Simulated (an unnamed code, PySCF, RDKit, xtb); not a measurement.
# CH6AlLiOSi: a search for the lowest isomer, part 3 of 3

Given the formula CH6AlLiOSi and nothing else, which arrangement of the atoms is the most stable in the gas at 1000 K, and what are its properties?

xtb, the unnamed code and PySCF; isolated molecules. Earlier steps stand in the parts before.

## (15) Frequencies after a tight-binding relaxation (GFN2-xTB)

start.xyz

```xyz
11
c307b
C      0.666618    -1.062887    -0.972165
Al     2.181739    -0.260804     0.094805
Li     1.638772     2.171826     0.602048
O      0.811891     0.667899     1.044554
Si    -0.440121    -0.101827     0.193180
H     -1.307750     0.946179    -0.436212
H     -1.295720    -0.901774     1.114891
H      0.572806    -2.152467    -0.922600
H      0.590581    -0.751670    -2.019818
H      2.843675     1.199760    -0.445315
H      3.253825    -1.100288     0.924190
```

On the command line:

```console
$ xtb start.xyz --gfn 2 --ohess tight
```

The log of the run, shortened:

```text
[...]
         ::                     SUMMARY                     ::
         :::::::::::::::::::::::::::::::::::::::::::::::::::::
         :: total energy             -12.456239572528 Eh    ::
         :: gradient norm              0.000233959408 Eh/a0 ::
         :: HOMO-LUMO gap              2.907832553309 eV    ::
         ::.................................................::
         :: SCC energy               -12.559500808663 Eh    ::
         :: -> isotropic ES            0.106061458416 Eh    ::
         :: -> anisotropic ES          0.005011029757 Eh    ::
         :: -> anisotropic XC         -0.003236990206 Eh    ::
         :: -> dispersion             -0.008216360478 Eh    ::
         :: repulsion energy           0.103261236135 Eh    ::
         :: add. restraining           0.000000000000 Eh    ::
         :: total charge               0.000000000000 e     ::
         :::::::::::::::::::::::::::::::::::::::::::::::::::::
[...]
          | TOTAL ENERGY              -12.456239572528 Eh   |
          | TOTAL ENTHALPY            -12.389777963810 Eh   |
          | TOTAL FREE ENERGY         -12.429893015840 Eh   |
          | GRADIENT NORM               0.000233990970 Eh/α |
[...]
```

## (16) Electronic excitations (TD-PBE0/def2-SVPD)

An in-house driver calls PySCF's response routines at TD-PBE0/def2-SVPD; it has no typed input.

The log of the run:

```text
coarse grid: 10216 points
cycle   1  E = -655.6155783679  dE =  2.361e-01  |g| = 8.852e-01  |ddm| = 3.572e+00
cycle   2  E = -655.1410601732  dE =  4.745e-01  |g| = 1.717e+00  |ddm| = 2.537e+00
cycle   3  E = -655.7777826010  dE = -6.367e-01  |g| = 1.594e-01  |ddm| = 1.698e+00
cycle   4  E = -655.7816828658  dE = -3.900e-03  |g| = 9.562e-02  |ddm| = 3.027e-01
cycle   5  E = -655.7841354166  dE = -2.453e-03  |g| = 7.698e-03  |ddm| = 1.106e-01
cycle   6  E = -655.7841539566  dE = -1.854e-05  |g| = 1.688e-03  |ddm| = 1.638e-02
cycle   7  E = -655.7841548438  dE = -8.872e-07  |g| = 3.256e-04  |ddm| = 3.398e-03
final grid: 89312 points
cycle   8  E = -655.8702775930  dE = -7.253e-05  |g| = 5.502e-03  |ddm| = 6.682e-02
cycle   9  E = -655.8702682930  dE =  9.300e-06  |g| = 8.418e-03  |ddm| = 1.425e-02
cycle  10  E = -655.8702850955  dE = -1.680e-05  |g| = 8.809e-04  |ddm| = 8.765e-03
cycle  11  E = -655.8702852323  dE = -1.367e-07  |g| = 3.179e-04  |ddm| = 1.163e-03
cycle  12  E = -655.8702852562  dE = -2.398e-08  |g| = 4.447e-05  |ddm| = 4.036e-04
cycle  13  E = -655.8702852568  dE = -5.995e-10  |g| = 9.431e-06  |ddm| = 8.633e-05
converged SCF energy = -655.8702852568

Static polarisability (au): isotropic 77.332, principal 67.875 76.219 87.901

Singlet excitations
state   eV       nm        f      main configurations
  1   4.9410    250.9   0.01883   H->L 0.97
  2   5.4782    226.3   0.04888   H-1->L 0.97
  3   5.7010    217.5   0.05124   H->L+1 0.92
  4   6.0700    204.3   0.01550   H->L+2 0.81
  5   6.2151    199.5   0.01002   H-2->L 0.93
  6   6.3053    196.6   0.02990   H-1->L+1 0.92
  7   6.5067    190.5   0.00822   H-3->L 0.85
  8   6.6420    186.7   0.04275   H->L+3 0.76, H->L+2 0.09

Triplet excitations (Tamm-Dancoff, eV): 4.8080 5.2493 5.4391
```

The roots found:

```
excited state  energy (eV)  strength
            1        4.941    0.0188
            2        5.478    0.0489
            3        5.701    0.0512
            4        6.070    0.0155
            5        6.215    0.0100
            6        6.305    0.0299
            7        6.507    0.0082
            8        6.642    0.0428
```

## (17) NMR shieldings (GIAO PBE0/pcSseg-1)

An in-house driver calls PySCF's response routines at GIAO PBE0/pcSseg-1; it has no typed input.

The log of the run:

```text
coarse grid: 10216 points
cycle   1  E = -655.8853941302  dE =  2.601e-01  |g| = 9.294e-01  |ddm| = 2.915e+00
cycle   2  E = -655.4173858551  dE =  4.680e-01  |g| = 1.747e+00  |ddm| = 2.448e+00
cycle   3  E = -656.0519151078  dE = -6.345e-01  |g| = 1.726e-01  |ddm| = 1.873e+00
cycle   4  E = -656.0564197645  dE = -4.505e-03  |g| = 9.751e-02  |ddm| = 2.223e-01
cycle   5  E = -656.0588594117  dE = -2.440e-03  |g| = 9.352e-03  |ddm| = 1.009e-01
cycle   6  E = -656.0588810807  dE = -2.167e-05  |g| = 2.070e-03  |ddm| = 1.437e-02
cycle   7  E = -656.0588821418  dE = -1.061e-06  |g| = 3.900e-04  |ddm| = 2.849e-03
final grid: 89312 points
cycle   8  E = -656.0860342191  dE = -7.773e-05  |g| = 5.728e-03  |ddm| = 1.838e-02
cycle   9  E = -656.0860249667  dE =  9.252e-06  |g| = 8.690e-03  |ddm| = 1.173e-02
cycle  10  E = -656.0860416649  dE = -1.670e-05  |g| = 9.221e-04  |ddm| = 7.155e-03
cycle  11  E = -656.0860417952  dE = -1.303e-07  |g| = 3.604e-04  |ddm| = 1.031e-03
cycle  12  E = -656.0860418240  dE = -2.879e-08  |g| = 6.430e-05  |ddm| = 4.028e-04
cycle  13  E = -656.0860418249  dE = -8.930e-10  |g| = 1.063e-05  |ddm| = 6.905e-05
converged SCF energy = -656.0860418249

GIAO shielding tensors (ppm)
atom      isotropic    diamagn.    paramagn.     s11        s22        s33       span
  0 C      184.226     255.468     -71.243    147.408    198.328    206.941     59.533
  1 Al     411.221     793.987    -382.766    346.693    412.392    474.578    127.885
  2 Li      90.107     101.239     -11.131     84.423     87.031     98.868     14.444
  3 O      238.585     393.464    -154.878    177.844    241.480    296.432    118.588
  4 Si     350.942     878.045    -527.104    276.580    353.436    422.809    146.229
  5 H       25.785      29.497      -3.712     22.291     24.364     30.699      8.408
  6 H       25.791      28.816      -3.025     22.403     24.120     30.851      8.447
  7 H       30.790      30.157       0.633     27.078     27.612     37.679     10.601
  8 H       30.835      30.499       0.335     27.141     28.018     37.346     10.204
  9 H       26.997      28.702      -1.705     24.781     25.142     31.068      6.287
 10 H       26.560      28.128      -1.567     23.744     24.231     31.706      7.962
```

Isotropic shieldings (absolute, not shifts):

```
atoms  shielding (ppm)
   C1            184.2
  Al2            411.2
  Li3             90.1
   O4            238.6
  Si5            350.9
   H6            25.78
   H7            25.79
   H8            30.79
   H9            30.83
  H10            27.00
  H11            26.56
```

## (18) The cation at the same geometry (PBE0/def2-TZVPD)

input.yaml

```yaml
basis:
  gaussian: {orbitals: def2-TZVPD}
crystal:
  periodic: [false, false, false]
  atoms:
    - {symbol: C, position_ang: [0.666618, -1.062887, -0.972165]}
    - {symbol: Al, position_ang: [2.181739, -0.260804, 0.094805]}
    - {symbol: Li, position_ang: [1.638772, 2.171826, 0.602048]}
    - {symbol: O, position_ang: [0.811891, 0.667899, 1.044554]}
    - {symbol: Si, position_ang: [-0.440121, -0.101827, 0.193180]}
    - {symbol: H, position_ang: [-1.307750, 0.946179, -0.436212]}
    - {symbol: H, position_ang: [-1.295720, -0.901774, 1.114891]}
    - {symbol: H, position_ang: [0.572806, -2.152467, -0.922600]}
    - {symbol: H, position_ang: [0.590581, -0.751670, -2.019818]}
    - {symbol: H, position_ang: [2.843675, 1.199760, -0.445315]}
    - {symbol: H, position_ang: [3.253825, -1.100288, 0.924190]}
magnetization: {spin_polarized: true, initial_magnetization: 1}
total_charge: 1
hamiltonian: {xc: {name: PBE0}}
```

On the command line:

```console
$ dft run input.yaml --threads 2 --pin off --max-ram 4350MiB --events-out events.jsonl --progress --plain --runs-dir runs
```

The log of the run, shortened:

```text
Warning: RAYON_NUM_THREADS=2 ignored (pool sized by the plan → 2); use --threads N
[... 2 set-up lines as earlier in the session ...]
[...]
1419 factors; their error is unknown
[...]
mean field -17847.10875031 eV, -655.8691493689 hartree, gradient 2.4e-5 eV, S^2 0.758915; 4 other end points of the search recorded, 0 dependent functions left out
reference -17847.10879505 eV, -655.8691510132 hartree; 25, 24 occupied and 209, 210 virtual orbitals, 1419 factors
Total energy: -17847.10879505 eV, -655.8691510132 hartree
```

Wall time 16 s (2 threads of Intel Xeon Platinum 8375C at 2.90GHz (Ice Lake), shared host); peak memory 0.86 GiB.

Difference from the parent: 8.71 eV.

## (19) The anion at the same geometry (PBE0/def2-TZVPD)

Changes to input.yaml since step 18:

```diff
@@ -1,3 +1 @@
-basis:
-  gaussian: {orbitals: def2-TZVPD}
 crystal:
@@ -16,4 +14,12 @@
     - {symbol: H, position_ang: [3.253825, -1.100288, 0.924190]}
-magnetization: {spin_polarized: true, initial_magnetization: 1}
-total_charge: 1
-hamiltonian: {xc: {name: PBE0}}
+basis:
+  gaussian:
+    orbitals: def2-TZVPD
+hamiltonian:
+  xc: pbe0
+magnetization:
+  spin_polarized: true
+  initial_magnetization: 1
+total_charge: -1
+scf:
+  lower_state_search: "off"
```

On the command line:

```console
$ dft run input.yaml --threads 2 --pin off --max-ram 4350MiB --events-out events.jsonl --progress --plain --runs-dir runs
```

The log of the run, shortened:

```text
Warning: RAYON_NUM_THREADS=2 ignored (pool sized by the plan → 2); use --threads N
[... 2 set-up lines as earlier in the session ...]
[...]
1419 factors; their error is unknown
[...]
mean field -17856.17150611 eV, -656.2021995019 hartree, gradient 5.9e-6 eV, S^2 0.750124; 0 other end points of the search recorded, 0 dependent functions left out
reference -17856.17157170 eV, -656.2022019120 hartree; 26, 25 occupied and 208, 209 virtual orbitals, 1419 factors
Total energy: -17856.17157170 eV, -656.2022019120 hartree
Checks for a lower state left out: stability, starts, cluster_reference, orbital_swaps, neighbouring_geometries, increment
```

Wall time 6.9 s (2 threads of Intel Xeon Platinum 8375C at 2.90GHz (Ice Lake), shared host); peak memory 0.78 GiB.

Parent less the species with the added electron: 0.35 eV.

## (20) The triplet at the same geometry (PBE0/def2-TZVPD)

Changes to input.yaml since step 19:

```diff
@@ -17,9 +17,6 @@
     orbitals: def2-TZVPD
-hamiltonian:
-  xc: pbe0
 magnetization:
   spin_polarized: true
-  initial_magnetization: 1
-total_charge: -1
-scf:
-  lower_state_search: "off"
+  initial_magnetization: 2
+hamiltonian:
+  xc: {name: PBE0}
```

On the command line:

```console
$ dft run input.yaml --threads 2 --pin off --max-ram 4350MiB --events-out events.jsonl --progress --plain --runs-dir runs
```

The log of the run, shortened:

```text
Warning: RAYON_NUM_THREADS=2 ignored (pool sized by the plan → 2); use --threads N
[... 2 set-up lines as earlier in the session ...]
[...]
1419 factors; their error is unknown
[...]
mean field -17850.98289641 eV, -656.0115216122 hartree, gradient 1.9e-5 eV, S^2 2.006860; 8 other end points of the search recorded, 0 dependent functions left out
reference -17850.98295440 eV, -656.0115237432 hartree; 26, 24 occupied and 208, 210 virtual orbitals, 1419 factors
Total energy: -17850.98295440 eV, -656.0115237432 hartree
```

It took 23 s on 2 threads of Intel Xeon Platinum 8375C at 2.90GHz (Ice Lake), shared host; peak memory 0.93 GiB.

It lies 4.84 eV above the singlet.

## (21) Summary of results

The summary covers parts 1 to 3.

```
                                               quantity                                                                      value
                                 lowest structure found                                              hydrogen-bridged, singlet, C1
                                          next finalist                [Li][O][Al]([CH3])[SiH3], singlet, 6.8 kcal/mol higher in G
              share at equilibrium, among the finalists                                                                     96.2 %
                                                 funnel  105 starts, 94 minima at GFN2-xTB, 20 screening runs, 3 relaxed, 3 ranked
harmonic wavenumbers, lowest and highest (B3LYP/6-31G*)                                                          116 and 3132 cm⁻¹
                    rotational constants, same geometry                                               0.1672, 0.1229, 0.08227 cm⁻¹
                        dipole moment (PBE0/def2-TZVPD)                                                                     4.93 D
                          HOMO energy (PBE0/def2-TZVPD)                                                                   -6.82 eV
                          LUMO energy (PBE0/def2-TZVPD)                                                                   -1.09 eV
                        HOMO–LUMO gap (PBE0/def2-TZVPD)                                                                    5.73 eV
                  lowest excitation (TD-PBE0/def2-SVPD)                                                        4.94 eV (f = 0.019)
           strongest of the states computed, same level                                                        5.70 eV (f = 0.051)
    lowest triplet excitation, same level, Tamm-Dancoff                                                                    4.81 eV
                             vertical ionisation energy                                                                    8.71 eV
                             vertical electron affinity                                                                    0.35 eV
                          vertical triplet less singlet                                                                   +4.84 eV
```

What this shows: The lowest structure found is a hydrogen-bridged structure, in which H10 bridges Al2 and Li3 (1.692 and 1.869 Å). The margin of 6.8 kcal/mol over the next finalist is beyond the usual error of the last level; it says nothing of structures that weren't ranked. B3LYP/6-31G*, HF/def2-SVP and MP2/def2-SVP already put its bonding pattern lowest among the structures in one piece. 6 minima inside the window were never screened. The search is not exhaustive (a finite list of starts, one conformer a finalist), so a lower isomer can't be ruled out. Patterns outside the rules of the enumeration were met only by chance. Bonds to the alkali or alkaline-earth atom are largely ionic, and its place along soft bends is ill-defined.
